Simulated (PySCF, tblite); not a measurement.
# CH₃+: Lewis adducts, NMR shifts, part 4 of 4

tblite 0.8.0 and PySCF 2.14.0. Atoms count from 0. The steps go on from the part before.

## (29) Lewis adducts: wB97X-D3(BJ)/ma-def2-TZVP

This step combines the energies above: geometries from PBE0-D3(BJ)/def2-SVP, zero-point and thermal terms from GFN2-xTB.

Job settings and geometry (Å):

```
{"job": {"kind": "la", "atoms": [0], "partners": ["H-", "CH3-", "acetone", "pyridine"], "geom": {"xc": "PBE0", "basis": "def2-SVP", "d3": "d3bj", "grid": 1}, "level": {"xc": "wB97X", "basis": "ma-def2-TZVP", "d3": "d3bj"}}, "charge": 1, "multiplicity": 1}
C      0.005278     0.002453    -0.010964
H      1.055789    -0.325777     0.079217
H     -0.804015    -0.746415    -0.072094
H     -0.236084     1.079622    -0.041651
```

Output (the driver's rows laid out field by field):

```text
Lewis adducts, wB97X-D3(BJ)/ma-def2-TZVP // PBE0-D3(BJ)/def2-SVP

row 1
  formula                 CH4
  charge                  0
  multiplicity            1
  smiles                  C
  kept                    yes
  pieces                  1
  point_group             Td
  partner                 H-
  start_atom              0
  bound_to                0 C 1.098
  nearest                 0 C 1.098
  parent_bonds_kept       yes
  electronic              1322.03
  enthalpy                1281.89
  free_energy             1249.03
  partner_charge          0.143

row 2
  formula                 C2H6
  charge                  0
  multiplicity            1
  smiles                  CC
  kept                    yes
  pieces                  1
  point_group             D3d
  partner                 CH3-
  start_atom              0
  bound_to                0 C 1.519
  nearest                 0 C 1.519
  parent_bonds_kept       yes
  electronic              1364.78
  enthalpy                1319.4
  free_energy             1273.69
  partner_charge          0.0

row 3
  formula                 C4H9O
  charge                  1
  multiplicity            1
  smiles                  C[O+]=C(C)C
  kept                    yes
  pieces                  1
  point_group             Cs
  partner                 acetone
  start_atom              0
  bound_to                0 C 1.446
  nearest                 0 C 1.446
  parent_bonds_kept       yes
  electronic              414.7
  enthalpy                392.9
  free_energy             348.42
  partner_charge          0.641

row 4
  formula                 C6H8N
  charge                  1
  multiplicity            1
  smiles                  C[n+]1ccccc1
  kept                    yes
  pieces                  1
  point_group             C1
  partner                 pyridine
  start_atom              0
  bound_to                0 C 1.469
  nearest                 0 C 1.469
  parent_bonds_kept       yes
  electronic              546.64
  enthalpy                519.29
  free_energy             477.52
  partner_charge          0.749
```

It took 1.9 min on 1 thread of Intel Xeon Platinum 8488C, shared host; peak memory 0.97 GiB.

Some single points behind these values are not shown above.

Energy given off on binding (kJ/mol, gas phase, 298 K for the thermal columns):

| partner | nearest atom | electronic | enthalpy | free energy |
| --- | --- | --- | --- | --- |
| H- | C0, 1.10 Å | 1322.0 | 1281.9 | 1249.0 |
| CH3- | C0, 1.52 Å | 1364.8 | 1319.4 | 1273.7 |
| acetone | C0, 1.45 Å | 414.7 | 392.9 | 348.4 |
| pyridine | C0, 1.47 Å | 546.6 | 519.3 | 477.5 |

## (30) NMR shifts: GIAO PBE0/pcSseg-1

Job settings and geometry (Å):

```
{"job": {"kind": "nmr", "xc": "PBE0", "basis": "pcSseg-1", "pop": false}, "charge": 1, "multiplicity": 1}
C      0.005278     0.002453    -0.010964
H      1.055789    -0.325777     0.079217
H     -0.804015    -0.746415    -0.072094
H     -0.236084     1.079622    -0.041651
```

With the program's defaults for keys left out, this is: GIAO PBE0/pcSseg-1 NMR shielding, non-relativistic, gas phase.

The log of the run:

```text
coarse grid: 2952 points
cycle   1  E = -39.3799443072  dE =  1.755e-01  |g| = 2.769e-01  |ddm| = 1.385e+00
cycle   2  E = -39.3944476339  dE = -1.450e-02  |g| = 2.199e-01  |ddm| = 3.805e-01
cycle   3  E = -39.4068225652  dE = -1.237e-02  |g| = 6.199e-03  |ddm| = 1.428e-01
cycle   4  E = -39.4068329401  dE = -1.037e-05  |g| = 2.940e-04  |ddm| = 7.940e-03
cycle   5  E = -39.4068329773  dE = -3.722e-08  |g| = 1.576e-05  |ddm| = 8.890e-04
final grid: 27328 points
cycle   6  E = -39.4131630464  dE = -5.469e-06  |g| = 2.329e-03  |ddm| = 6.284e-03
cycle   7  E = -39.4131637214  dE = -6.750e-07  |g| = 1.739e-03  |ddm| = 2.660e-03
cycle   8  E = -39.4131645129  dE = -7.915e-07  |g| = 1.208e-05  |ddm| = 1.158e-03
cycle   9  E = -39.4131645130  dE = -3.531e-11  |g| = 6.736e-07  |ddm| = 1.235e-05
converged SCF energy = -39.4131645130

GIAO shielding tensors (ppm)
atom      isotropic    diamagn.    paramagn.     s11        s22        s33       span
  0 C     -234.944     254.046    -488.990   -438.215   -438.053    171.437    609.652
  1 H       15.379      25.047      -9.668     -2.825     22.739     26.224     29.049
  2 H       15.382      25.054      -9.672     -2.818     22.739     26.224     29.042
  3 H       15.382      25.049      -9.667     -2.818     22.739     26.224     29.042
```

Run time: 0.31 s. Hardware: 1 thread of Intel Xeon Platinum 8488C, shared host.

Shifts follow as δ = σ(reference) − σ, with reference shieldings (ppm) from runs at the same level and on the same kind of geometry: ¹H TMS 31.27, ¹³C TMS 184.4. The references are single molecules in the gas phase. Atoms listed in one row are averaged.

| atoms | environment | σ (ppm) | δ (ppm) |
| --- | --- | --- | --- |
| C0 | carbocation centre | -234.9 | 419.4 |
| H1, H2, H3 | hydrogen on a carbocation centre | 15.38 | 15.89 |

## (31) NMR shifts (CH₄): GIAO PBE0/pcSseg-1

Job settings and geometry (Å):

```
{"job": {"kind": "nmr", "xc": "PBE0", "basis": "pcSseg-1", "pop": false}, "charge": 0, "multiplicity": 1}
C      0.030401     0.015015    -0.237292
H      0.989007    -0.290355     0.202770
H     -0.751946    -0.695836     0.060123
H     -0.232794     1.019586     0.119610
H      0.117389     0.026603    -1.331905
```

Method: GIAO PBE0/pcSseg-1 NMR shielding, non-relativistic, gas phase.

The log of the run:

```text
coarse grid: 3568 points
cycle   1  E = -40.4292948348  dE = -1.980e-01  |g| = 2.584e-01  |ddm| = 1.553e+00
cycle   2  E = -40.4262657171  dE =  3.029e-03  |g| = 2.827e-01  |ddm| = 3.767e-01
cycle   3  E = -40.4470924732  dE = -2.083e-02  |g| = 1.388e-03  |ddm| = 1.885e-01
cycle   4  E = -40.4470930154  dE = -5.422e-07  |g| = 1.236e-04  |ddm| = 1.968e-03
final grid: 32696 points
cycle   5  E = -40.4528756419  dE = -6.339e-06  |g| = 4.500e-03  |ddm| = 8.491e-03
cycle   6  E = -40.4528746082  dE =  1.034e-06  |g| = 4.955e-03  |ddm| = 5.987e-03
cycle   7  E = -40.4528807572  dE = -6.149e-06  |g| = 1.683e-05  |ddm| = 3.123e-03
cycle   8  E = -40.4528807572  dE = -7.392e-11  |g| = 4.849e-06  |ddm| = 3.007e-05
converged SCF energy = -40.4528807572

GIAO shielding tensors (ppm)
atom      isotropic    diamagn.    paramagn.     s11        s22        s33       span
  0 C      188.818     250.172     -61.354    188.816    188.819    188.820      0.005
  1 H       30.948      29.983       0.965     27.834     27.834     37.175      9.341
  2 H       30.948      30.004       0.944     27.834     27.834     37.175      9.341
  3 H       30.948      29.981       0.967     27.834     27.834     37.175      9.341
  4 H       30.947      29.693       1.255     27.834     27.834     37.175      9.341
```

Wall time 0.38 s (1 thread of Intel Xeon Platinum 8488C, shared host).

Shifts follow as δ = σ(reference) − σ, with reference shieldings (ppm) from runs at the same level and on the same kind of geometry: ¹H TMS 31.27, ¹³C TMS 184.4. The references are single molecules in the gas phase. Atoms listed in one row are averaged.

| atoms | environment | σ (ppm) | δ (ppm) | δ scaled to CDCl3 |
| --- | --- | --- | --- | --- |
| C0 | methane carbon | 188.8 | -4.4 | -4.8 |
| H1, H2, H3, H4 | hydrogen on a methane carbon | 30.95 | 0.32 | 0.52 |

The scaled column applies a straight-line fit of computed shieldings to shifts measured in CDCl3 (root-mean-square error 0.21 ppm for H, 2.0 ppm for C).

## (32) NMR shifts (C2H6): GIAO PBE0/pcSseg-1

Job settings and geometry (Å):

```
{"job": {"kind": "nmr", "xc": "PBE0", "basis": "pcSseg-1", "pop": false}, "charge": 0, "multiplicity": 1}
C      0.029958     0.021390    -0.223213
H      0.849192    -0.551795     0.238674
H     -0.914432    -0.462702     0.071382
H      0.037783     1.025455     0.229376
C      0.176690     0.087982    -1.733484
H      1.120905     0.572394    -2.028111
H      0.169188    -0.916101    -2.186038
H     -0.642754     0.660862    -2.195372
```

Method: GIAO PBE0/pcSseg-1 NMR shielding, non-relativistic, gas phase.

The log of the run:

```text
coarse grid: 5896 points
cycle   1  E = -79.6746043656  dE = -1.192e-01  |g| = 2.920e-01  |ddm| = 2.117e+00
cycle   2  E = -79.6683757645  dE =  6.229e-03  |g| = 3.372e-01  |ddm| = 4.831e-01
cycle   3  E = -79.6982709120  dE = -2.990e-02  |g| = 1.025e-02  |ddm| = 2.470e-01
cycle   4  E = -79.6982914417  dE = -2.053e-05  |g| = 2.215e-03  |ddm| = 8.200e-03
cycle   5  E = -79.6982925154  dE = -1.074e-06  |g| = 6.883e-05  |ddm| = 1.851e-03
final grid: 54648 points
cycle   6  E = -79.7102698805  dE = -1.000e-05  |g| = 5.729e-03  |ddm| = 1.134e-02
cycle   7  E = -79.7102669486  dE =  2.932e-06  |g| = 6.690e-03  |ddm| = 8.650e-03
cycle   8  E = -79.7102783916  dE = -1.144e-05  |g| = 7.744e-05  |ddm| = 4.620e-03
cycle   9  E = -79.7102783928  dE = -1.232e-09  |g| = 1.688e-05  |ddm| = 6.811e-05
cycle  10  E = -79.7102783929  dE = -6.020e-11  |g| = 5.702e-07  |ddm| = 1.561e-05
converged SCF energy = -79.7102783929

GIAO shielding tensors (ppm)
atom      isotropic    diamagn.    paramagn.     s11        s22        s33       span
  0 C      175.220     248.750     -73.531    170.697    170.705    184.257     13.560
  1 H       30.349      30.658      -0.310     26.243     28.184     36.619     10.376
  2 H       30.349      30.672      -0.323     26.244     28.184     36.619     10.375
  3 H       30.349      30.647      -0.299     26.243     28.184     36.619     10.376
  4 C      175.220     245.324     -70.104    170.697    170.706    184.257     13.560
  5 H       30.349      28.436       1.913     26.244     28.184     36.619     10.375
  6 H       30.349      28.460       1.888     26.243     28.184     36.619     10.376
  7 H       30.349      28.449       1.899     26.243     28.184     36.619     10.376
```

It took 1.3 s on 1 thread of Intel Xeon Platinum 8488C, shared host.

Shifts follow as δ = σ(reference) − σ, with reference shieldings (ppm) from runs at the same level and on the same kind of geometry: ¹H TMS 31.27, ¹³C TMS 184.4. The references are single molecules in the gas phase. Atoms listed in one row are averaged.

| atoms | environment | σ (ppm) | δ (ppm) |
| --- | --- | --- | --- |
| C0, C4 | carbon bonded to C, 3 H | 175.2 | 9.2 |
| H1, H2, H3, H5, H6, H7 | hydrogen on a carbon bonded to C | 30.35 | 0.92 |

## (33) Spectra of the species

Job settings and geometry (Å):

```
{"job": {"kind": "la", "atoms": [0], "partners": ["H-", "CH3-", "acetone", "pyridine"], "geom": {"xc": "PBE0", "basis": "def2-SVP", "d3": "d3bj", "grid": 1}, "level": {"xc": "wB97X", "basis": "ma-def2-TZVP", "d3": "d3bj"}, "spectra": true}, "charge": 1, "multiplicity": 1}
C      0.005278     0.002453    -0.010964
H      1.055789    -0.325777     0.079217
H     -0.804015    -0.746415    -0.072094
H     -0.236084     1.079622    -0.041651
```

The log of the run:

```text
nmr [CH3+] +1: GIAO PBE0/pcSseg-1 NMR shielding, non-relativistic, gas phase
nmr C +0: GIAO PBE0/pcSseg-1 NMR shielding, non-relativistic, gas phase
nmr CC +0: GIAO PBE0/pcSseg-1 NMR shielding, non-relativistic, gas phase
```

It took 2.1 s on 1 thread of Intel Xeon Platinum 8488C, shared host.

This step only lists the spectra that were run on the species above.

## (34) Summary of results

The summary covers parts 1 to 4.

```
                                                              quantity                       value
                             strongest single infrared mode (GFN2-xTB)       2881 cm⁻¹, 220 km/mol
                                          zero-point energy (GFN2-xTB)               17.0 kcal/mol
                                                           point group                         D3h
                                  rotational constants (main isotopes)  274.18, 274.10, 137.07 GHz
                binding enthalpy (−ΔH), H- (wB97X-D3(BJ)/ma-def2-TZVP)               1281.9 kJ/mol
              binding enthalpy (−ΔH), CH3- (wB97X-D3(BJ)/ma-def2-TZVP)               1319.4 kJ/mol
           binding enthalpy (−ΔH), acetone (wB97X-D3(BJ)/ma-def2-TZVP)                392.9 kJ/mol
          binding enthalpy (−ΔH), pyridine (wB97X-D3(BJ)/ma-def2-TZVP)                519.3 kJ/mol
                                ¹³C shifts against TMS (PBE0/pcSseg-1)                   419.4 ppm
¹H shifts against TMS (PBE0/pcSseg-1, means over atoms taken as alike)                   15.89 ppm
```

What this shows: All 6 modes are real, so the xTB geometry is a minimum. Unscaled tight-binding wavenumbers are off by several per cent, some by more. Its intensities can rank the bands wrongly. With PBE0/def2-SVP, its start was all but relaxed already: 1 step gained 0.1 meV. At wB97X-D3(BJ)/ma-def2-TZVP the binding enthalpy (−ΔH) runs from 392.9 kJ/mol (acetone) to 1319.4 kJ/mol (CH3-). At PBE0/pcSseg-1: Shielding is most anisotropic at C0 (span 610 ppm, paramagnetic term -489 ppm).
